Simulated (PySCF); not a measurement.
# C₂H₅AlBN: core binding energies at several levels of theory

How much do the core binding energies of C₂H₅AlBN (`C#CB[NH][AlH2]`) depend on the level of theory, and what does each level cost?

The runs use PySCF 2.14.0, with density-fitted response routines of our own; the level of theory stands in each step. All values are computed, except where a source is named. Atoms count from 0, in the outputs and in this text.

### 1 The molecule as given

10 atoms, charge 0, multiplicity 1; geometry from: PBE0-D3(BJ)/def2-SVP.

Bonds of the start (Å): C0–C1 1.22, C1–B2 1.57, B2–N3 1.39, N3–Al4 1.87, C0–H5 1.08, B2–H6 1.21, N3–H7 1.01, Al4–H8 1.59, Al4–H9 1.59.

### 2 X-ray photoelectron lines: SCAN, X2C

The job: settings as JSON, then the geometry in Å.

```
{"job": {"kind": "xps"}, "charge": 0, "multiplicity": 1}
C      1.629052     0.085380    -0.133192
C      0.946047    -0.916603    -0.305180
B     -0.279427    -1.869559    -0.538558
N     -1.417821    -1.083892    -0.609983
Al    -0.817110     0.675384    -0.378618
H      2.305920     0.909977     0.021458
H     -0.180919    -3.067894    -0.629420
H     -2.330593    -1.499133    -0.755976
H     -1.012764     1.329469     1.057235
H     -0.680550     1.574970    -1.682198
```

With the program's defaults for keys left out, this is: delta-SCF UKS SCAN, pcX-2 on the ionised atom, pcseg-1 elsewhere, spin-free X2C.

Started as:

```
$ OMP_NUM_THREADS=1 python probes_run.py task.json out
```

The driver reads the jobs from task.json and runs them one after another.

Standard output:

```text
ground state, core basis on atom 0 (C), 130 functions
  cycle   1  E = -401.52494133  |g| = 5.47e-01
  cycle   2  E = -401.32594763  |g| = 1.01e+00
  cycle   3  E = -401.57882456  |g| = 2.61e-01
  cycle   4  E = -401.59709183  |g| = 8.12e-02
  cycle   5  E = -401.59820817  |g| = 4.79e-02
  cycle   6  E = -401.59882409  |g| = 7.49e-03
  cycle   7  E = -401.59884255  |g| = 1.90e-03
  cycle   8  E = -401.59884198  |g| = 6.60e-04
  cycle   9  E = -401.59884282  |g| = 7.64e-05
  E(ground) = -401.63713186 Eh
hole in C 1s of atom 0
  cycle   1  E = -390.30256009  |g| = 1.50e+00
  cycle   2  E = -386.95108431  |g| = 2.51e+00
  cycle   3  E = -390.40974245  |g| = 8.68e-01
  cycle   4  E = -390.65256098  |g| = 6.87e-01
  cycle   5  E = -390.86683323  |g| = 1.91e-01
  cycle   6  E = -390.88267918  |g| = 4.49e-02
  cycle   7  E = -390.88387794  |g| = 2.64e-02
  cycle   8  E = -390.88428984  |g| = 1.68e-02
  cycle   9  E = -390.88454729  |g| = 6.21e-03
  cycle  10  E = -390.88468421  |g| = 3.02e-03
  cycle  11  E = -390.88470596  |g| = 1.46e-03
  cycle  12  E = -390.88470815  |g| = 4.42e-04
  E(ion) = -390.92253359 Eh   <S^2> = 0.8452   hole on atom = 1.000   binding energy = 291.559 eV
ground state, core basis on atom 1 (C), 130 functions
  cycle   1  E = -401.59880576  |g| = 6.48e-02
  cycle   2  E = -401.59699509  |g| = 8.90e-02
  cycle   3  E = -401.59845280  |g| = 4.85e-02
  cycle   4  E = -401.59908275  |g| = 6.77e-03
  cycle   5  E = -401.59909589  |g| = 1.86e-03
  cycle   6  E = -401.59909671  |g| = 3.43e-04
  E(ground) = -401.63750268 Eh
hole in C 1s of atom 1
  cycle   1  E = -390.31661751  |g| = 1.51e+00
  cycle   2  E = -386.67617867  |g| = 2.58e+00
  cycle   3  E = -390.53588593  |g| = 6.81e-01
  cycle   4  E = -390.32499695  |g| = 9.86e-01
  cycle   5  E = -390.86921851  |g| = 1.90e-01
  cycle   6  E = -390.88561889  |g| = 1.01e-01
  cycle   7  E = -390.88978008  |g| = 5.16e-02
  cycle   8  E = -390.89128539  |g| = 1.29e-02
  cycle   9  E = -390.89161071  |g| = 8.10e-03
  cycle  10  E = -390.89184704  |g| = 4.84e-03
  cycle  11  E = -390.89193484  |g| = 2.25e-03
  cycle  12  E = -390.89194066  |g| = 8.80e-04
  cycle  13  E = -390.89194133  |g| = 5.43e-04
  cycle  14  E = -390.89194206  |g| = 2.08e-04
  E(ion) = -390.92927901 Eh   <S^2> = 0.8694   hole on atom = 1.000   binding energy = 291.386 eV
ground state, core basis on atom 2 (B), 130 functions
  cycle   1  E = -401.58784027  |g| = 5.36e-02
  cycle   2  E = -401.58674103  |g| = 7.07e-02
  cycle   3  E = -401.58768552  |g| = 3.91e-02
  cycle   4  E = -401.58806198  |g| = 1.28e-02
  cycle   5  E = -401.58810249  |g| = 3.96e-03
  cycle   6  E = -401.58810561  |g| = 3.41e-04
  E(ground) = -401.62694739 Eh
hole in B 1s of atom 2
  cycle   1  E = -393.96468401  |g| = 1.17e+00
  cycle   2  E = -391.95230206  |g| = 1.95e+00
  cycle   3  E = -394.08511273  |g| = 6.65e-01
  cycle   4  E = -394.22513673  |g| = 5.11e-01
  cycle   5  E = -394.36484251  |g| = 1.43e-01
  cycle   6  E = -394.37512348  |g| = 7.72e-02
  cycle   7  E = -394.37821212  |g| = 2.37e-02
  cycle   8  E = -394.37879965  |g| = 1.03e-02
  cycle   9  E = -394.37907278  |g| = 6.94e-03
  cycle  10  E = -394.37927537  |g| = 4.87e-03
  cycle  11  E = -394.37936566  |g| = 3.22e-03
  cycle  12  E = -394.37939383  |g| = 1.98e-03
  cycle  13  E = -394.37941279  |g| = 9.84e-04
  cycle  14  E = -394.37941827  |g| = 5.34e-04
  cycle  15  E = -394.37941932  |g| = 2.33e-04
  E(ion) = -394.41871794 Eh   <S^2> = 0.9057   hole on atom = 1.000   binding energy = 196.146 eV
ground state, core basis on atom 3 (N), 130 functions
  cycle   1  E = -401.60745491  |g| = 7.21e-02
  cycle   2  E = -401.60743468  |g| = 1.46e-02
  cycle   3  E = -401.60729796  |g| = 2.78e-02
  cycle   4  E = -401.60749222  |g| = 3.67e-03
  cycle   5  E = -401.60749586  |g| = 2.65e-04
  E(ground) = -401.64341344 Eh
hole in N 1s of atom 3
  cycle   1  E = -386.03098391  |g| = 1.87e+00
  cycle   2  E = -385.29703304  |g| = 2.10e+00
  cycle   3  E = -386.60617261  |g| = 5.46e-01
  cycle   4  E = -386.52970954  |g| = 6.04e-01
  cycle   5  E = -386.74777602  |g| = 9.60e-02
  cycle   6  E = -386.75234909  |g| = 3.36e-02
  cycle   7  E = -386.75305952  |g| = 6.15e-03
  cycle   8  E = -386.75308060  |g| = 2.31e-03
  cycle   9  E = -386.75308389  |g| = 8.35e-04
  cycle  10  E = -386.75308519  |g| = 4.08e-04
  E(ion) = -386.78773473 Eh   <S^2> = 0.7669   hole on atom = 1.000   binding energy = 404.244 eV
ground state, core basis on atom 4 (Al), 141 functions
  cycle   1  E = -401.66577331  |g| = 2.42e-01
  cycle   2  E = -401.66587510  |g| = 4.42e-02
  cycle   3  E = -401.66579434  |g| = 3.66e-02
  cycle   4  E = -401.66589477  |g| = 2.30e-02
  cycle   5  E = -401.66602878  |g| = 3.33e-03
  cycle   6  E = -401.66603226  |g| = 7.49e-04
  cycle   7  E = -401.66603131  |g| = 9.18e-05
  E(ground) = -401.66719913 Eh
hole in Al 1s of atom 4
  cycle   1  E = -343.08329540  |g| = 3.97e+00
  cycle   2  E = -343.30185138  |g| = 1.97e+00
  cycle   3  E = -343.84832883  |g| = 5.86e-01
  cycle   4  E = -344.01183822  |g| = 3.30e-01
  cycle   5  E = -344.06741272  |g| = 1.82e-01
  cycle   6  E = -344.08325207  |g| = 6.04e-02
  cycle   7  E = -344.08464801  |g| = 3.45e-02
  cycle   8  E = -344.08524539  |g| = 9.92e-03
  cycle   9  E = -344.08529727  |g| = 1.95e-03
  cycle  10  E = -344.08529928  |g| = 4.05e-04
  E(ion) = -344.08969571 Eh   <S^2> = 0.7519   hole on atom = 1.000   binding energy = 1566.764 eV
hole in Al 2p of atom 4
  cycle   1  E = -398.42113453  |g| = 1.07e+00
  cycle   2  E = -398.37699259  |g| = 9.22e-01
  cycle   3  E = -398.65777361  |g| = 2.38e-01
  cycle   4  E = -398.69114291  |g| = 1.14e-01
  cycle   5  E = -398.69530390  |g| = 8.29e-02
  cycle   6  E = -398.69864172  |g| = 2.48e-02
  cycle   7  E = -398.69891432  |g| = 1.24e-02
  cycle   8  E = -398.69898582  |g| = 4.06e-03
  cycle   9  E = -398.69899550  |g| = 5.16e-04
  cycle  10  E = -398.69899577  |g| = 2.65e-04
  E(ion) = -398.70709387 Eh   <S^2> = 0.7523   hole on atom = 1.003   binding energy = 80.549 eV
  2p3/2 = 80.134 eV   2p1/2 = 80.667 eV
```

It took 15 s on 1 thread of AMD EPYC 9R45, shared host; peak memory 0.5 GiB.

Binding energies by hole, beside the orbital energy of the ground state; the difference holds orbital relaxation and, for a density functional, its self-interaction error:

| hole | stands for | environment | ΔSCF (eV; 2p as the shell's mean) | −ε (eV) | ⟨S²⟩ |
| --- | --- | --- | --- | --- | --- |
| C1s on C0 | C0 | terminal alkyne carbon | 291.56 | 275.0 | 0.845 |
| C1s on C1 | C1 | alkyne carbon | 291.39 (doubtful) | 274.6 | 0.869 |
| B1s on B2 | B2 | boron bonded to C, N, H | 196.15 (doubtful) | 180.5 | 0.906 |
| N1s on N3 | N3 | nitrogen bonded to Al, B, H | 404.24 | 385.7 | 0.767 |
| Al1s on Al4 | Al4 | aluminium bonded to N, 2 H | 1566.76 | 1518.0 | 0.752 |
| Al2p on Al4 | Al4 | aluminium bonded to N, 2 H | 80.31 | 70.5 | 0.752 |

Doubtful: the ion did not converge, its hole moved, or its ⟨S²⟩ is well above 0.75. Rows just under that mark are hardly safer.

With the spin-orbit splitting: Al4 2p3/2 80.13, 2p1/2 80.67 eV. The table gives each 2p level as the mean over the whole 2p shell (two parts 2p3/2, one part 2p1/2), which differs a little from the single hole in the log.

### 3 Core-electron binding energies: B3LYP, X2C

The job, as its differences from that of step 2:

```diff
@@ -1,2 +1,2 @@
-{"job": {"kind": "xps"}, "charge": 0, "multiplicity": 1}
+{"job": {"kind": "xps", "xc": "B3LYP"}, "charge": 0, "multiplicity": 1}
 C      1.629052     0.085380    -0.133192
```

Level: delta-SCF UKS B3LYP, pcX-2 on the ionised atom, pcseg-1 elsewhere, spin-free X2C.

Standard output:

```text
ground state, core basis on atom 0 (C), 130 functions
  cycle   1  E = -401.67406909  |g| = 4.83e-01
  cycle   2  E = -401.57702380  |g| = 7.94e-01
  cycle   3  E = -401.72460547  |g| = 1.59e-01
  cycle   4  E = -401.73053623  |g| = 5.59e-02
  cycle   5  E = -401.73113157  |g| = 2.74e-02
  cycle   6  E = -401.73132606  |g| = 3.98e-03
  cycle   7  E = -401.73133064  |g| = 7.60e-04
  cycle   8  E = -401.73133092  |g| = 1.12e-04
  E(ground) = -401.73128671 Eh
hole in C 1s of atom 0
  cycle   1  E = -390.43946178  |g| = 1.51e+00
  cycle   2  E = -387.65808612  |g| = 2.43e+00
  cycle   3  E = -390.68633823  |g| = 7.26e-01
  cycle   4  E = -390.83712590  |g| = 6.07e-01
  cycle   5  E = -391.00350609  |g| = 1.29e-01
  cycle   6  E = -391.01061008  |g| = 1.78e-02
  cycle   7  E = -391.01085915  |g| = 7.55e-03
  cycle   8  E = -391.01091790  |g| = 4.37e-03
  cycle   9  E = -391.01093909  |g| = 3.10e-03
  cycle  10  E = -391.01095748  |g| = 1.32e-03
  cycle  11  E = -391.01096187  |g| = 3.46e-04
  E(ion) = -391.01099930 Eh   <S^2> = 0.7844   hole on atom = 1.000   binding energy = 291.714 eV
ground state, core basis on atom 1 (C), 130 functions
  cycle   1  E = -401.73125038  |g| = 4.58e-02
  cycle   2  E = -401.73077847  |g| = 4.81e-02
  cycle   3  E = -401.73110545  |g| = 3.17e-02
  cycle   4  E = -401.73136368  |g| = 2.28e-03
  cycle   5  E = -401.73136438  |g| = 5.29e-04
  cycle   6  E = -401.73136367  |g| = 1.63e-04
  E(ground) = -401.73130701 Eh
hole in C 1s of atom 1
  cycle   1  E = -390.45400208  |g| = 1.51e+00
  cycle   2  E = -387.90674831  |g| = 2.45e+00
  cycle   3  E = -390.84332497  |g| = 4.83e-01
  cycle   4  E = -390.74754677  |g| = 7.02e-01
  cycle   5  E = -391.00655344  |g| = 1.43e-01
  cycle   6  E = -391.01703117  |g| = 2.77e-02
  cycle   7  E = -391.01747077  |g| = 1.54e-02
  cycle   8  E = -391.01759980  |g| = 5.95e-03
  cycle   9  E = -391.01764830  |g| = 3.10e-03
  cycle  10  E = -391.01768498  |g| = 1.35e-03
  cycle  11  E = -391.01769304  |g| = 4.75e-04
  E(ion) = -391.01771853 Eh   <S^2> = 0.7875   hole on atom = 1.000   binding energy = 291.532 eV
ground state, core basis on atom 2 (B), 130 functions
  cycle   1  E = -401.72257223  |g| = 3.55e-02
  cycle   2  E = -401.72254026  |g| = 2.11e-02
  cycle   3  E = -401.72254837  |g| = 2.01e-02
  cycle   4  E = -401.72264030  |g| = 6.51e-03
  cycle   5  E = -401.72265144  |g| = 5.17e-04
  cycle   6  E = -401.72265302  |g| = 2.42e-04
  E(ground) = -401.72268368 Eh
hole in B 1s of atom 2
  cycle   1  E = -394.08539132  |g| = 1.17e+00
  cycle   2  E = -392.36510689  |g| = 1.85e+00
  cycle   3  E = -394.28974153  |g| = 5.77e-01
  cycle   4  E = -394.41123721  |g| = 4.17e-01
  cycle   5  E = -394.49752068  |g| = 1.04e-01
  cycle   6  E = -394.50243320  |g| = 3.57e-02
  cycle   7  E = -394.50304900  |g| = 1.25e-02
  cycle   8  E = -394.50315983  |g| = 3.76e-03
  cycle   9  E = -394.50320470  |g| = 2.25e-03
  cycle  10  E = -394.50323666  |g| = 1.40e-03
  cycle  11  E = -394.50324368  |g| = 4.42e-04
  E(ion) = -394.50327210 Eh   <S^2> = 0.7840   hole on atom = 1.000   binding energy = 196.450 eV
ground state, core basis on atom 3 (N), 130 functions
  cycle   1  E = -401.73846112  |g| = 5.51e-02
  cycle   2  E = -401.73820393  |g| = 4.06e-02
  cycle   3  E = -401.73830172  |g| = 3.44e-02
  cycle   4  E = -401.73856032  |g| = 5.64e-03
  cycle   5  E = -401.73856580  |g| = 1.14e-03
  cycle   6  E = -401.73856683  |g| = 9.07e-05
  E(ground) = -401.73880577 Eh
hole in N 1s of atom 3
  cycle   1  E = -386.17341661  |g| = 1.88e+00
  cycle   2  E = -385.60566549  |g| = 2.05e+00
  cycle   3  E = -386.82211852  |g| = 3.83e-01
  cycle   4  E = -386.79704637  |g| = 4.03e-01
  cycle   5  E = -386.88606306  |g| = 5.57e-02
  cycle   6  E = -386.88750498  |g| = 1.49e-02
  cycle   7  E = -386.88764015  |g| = 2.57e-03
  cycle   8  E = -386.88764378  |g| = 7.99e-04
  cycle   9  E = -386.88764420  |g| = 2.93e-04
  E(ion) = -386.88783309 Eh   <S^2> = 0.7593   hole on atom = 1.000   binding energy = 404.116 eV
ground state, core basis on atom 4 (Al), 141 functions
  cycle   1  E = -401.77192554  |g| = 1.40e-01
  cycle   2  E = -401.77186006  |g| = 4.62e-02
  cycle   3  E = -401.77164875  |g| = 4.94e-02
  cycle   4  E = -401.77215130  |g| = 1.19e-02
  cycle   5  E = -401.77218095  |g| = 7.30e-04
  cycle   6  E = -401.77218043  |g| = 4.75e-04
  E(ground) = -401.77224435 Eh
hole in Al 1s of atom 4
  cycle   1  E = -343.21753907  |g| = 4.02e+00
  cycle   2  E = -343.56771443  |g| = 1.91e+00
  cycle   3  E = -344.09392706  |g| = 4.80e-01
  cycle   4  E = -344.20129342  |g| = 2.21e-01
  cycle   5  E = -344.22981908  |g| = 9.08e-02
  cycle   6  E = -344.23368469  |g| = 3.05e-02
  cycle   7  E = -344.23411329  |g| = 1.01e-02
  cycle   8  E = -344.23416150  |g| = 3.85e-03
  cycle   9  E = -344.23416823  |g| = 5.60e-04
  cycle  10  E = -344.23416899  |g| = 1.14e-04
  E(ion) = -344.23421065 Eh   <S^2> = 0.7518   hole on atom = 1.000   binding energy = 1565.690 eV
hole in Al 2p of atom 4
  cycle   1  E = -398.53558708  |g| = 1.08e+00
  cycle   2  E = -398.56888687  |g| = 8.39e-01
  cycle   3  E = -398.79254082  |g| = 1.64e-01
  cycle   4  E = -398.80823203  |g| = 7.06e-02
  cycle   5  E = -398.81018882  |g| = 4.52e-02
  cycle   6  E = -398.81117942  |g| = 9.96e-03
  cycle   7  E = -398.81123034  |g| = 2.68e-03
  cycle   8  E = -398.81123357  |g| = 1.04e-03
  cycle   9  E = -398.81123340  |g| = 1.64e-04
  E(ion) = -398.81127237 Eh   <S^2> = 0.7519   hole on atom = 1.003   binding energy = 80.572 eV
  2p3/2 = 80.300 eV   2p1/2 = 80.748 eV
```

Wall time 17 s (1 thread of AMD EPYC 9R45, shared host); peak memory 0.52 GiB.

The holes in one table. −ε is the ground-state orbital energy:

| hole | stands for | environment | ΔSCF (eV; 2p as the shell's mean) | −ε (eV) | ⟨S²⟩ |
| --- | --- | --- | --- | --- | --- |
| C1s on C0 | C0 | terminal alkyne carbon | 291.71 | 278.3 | 0.784 |
| C1s on C1 | C1 | alkyne carbon | 291.53 | 278.0 | 0.787 |
| B1s on B2 | B2 | boron bonded to C, N, H | 196.45 | 184.1 | 0.784 |
| N1s on N3 | N3 | nitrogen bonded to Al, B, H | 404.12 | 389.4 | 0.759 |
| Al1s on Al4 | Al4 | aluminium bonded to N, 2 H | 1565.69 | 1527.2 | 0.752 |
| Al2p on Al4 | Al4 | aluminium bonded to N, 2 H | 80.45 | 72.7 | 0.752 |

With the spin-orbit splitting: Al4 2p3/2 80.30, 2p1/2 80.75 eV. The table gives each 2p level as the mean over the whole 2p shell (two parts 2p3/2, one part 2p1/2), which differs a little from the single hole in the log.

(Continued in part 2 of 4.)
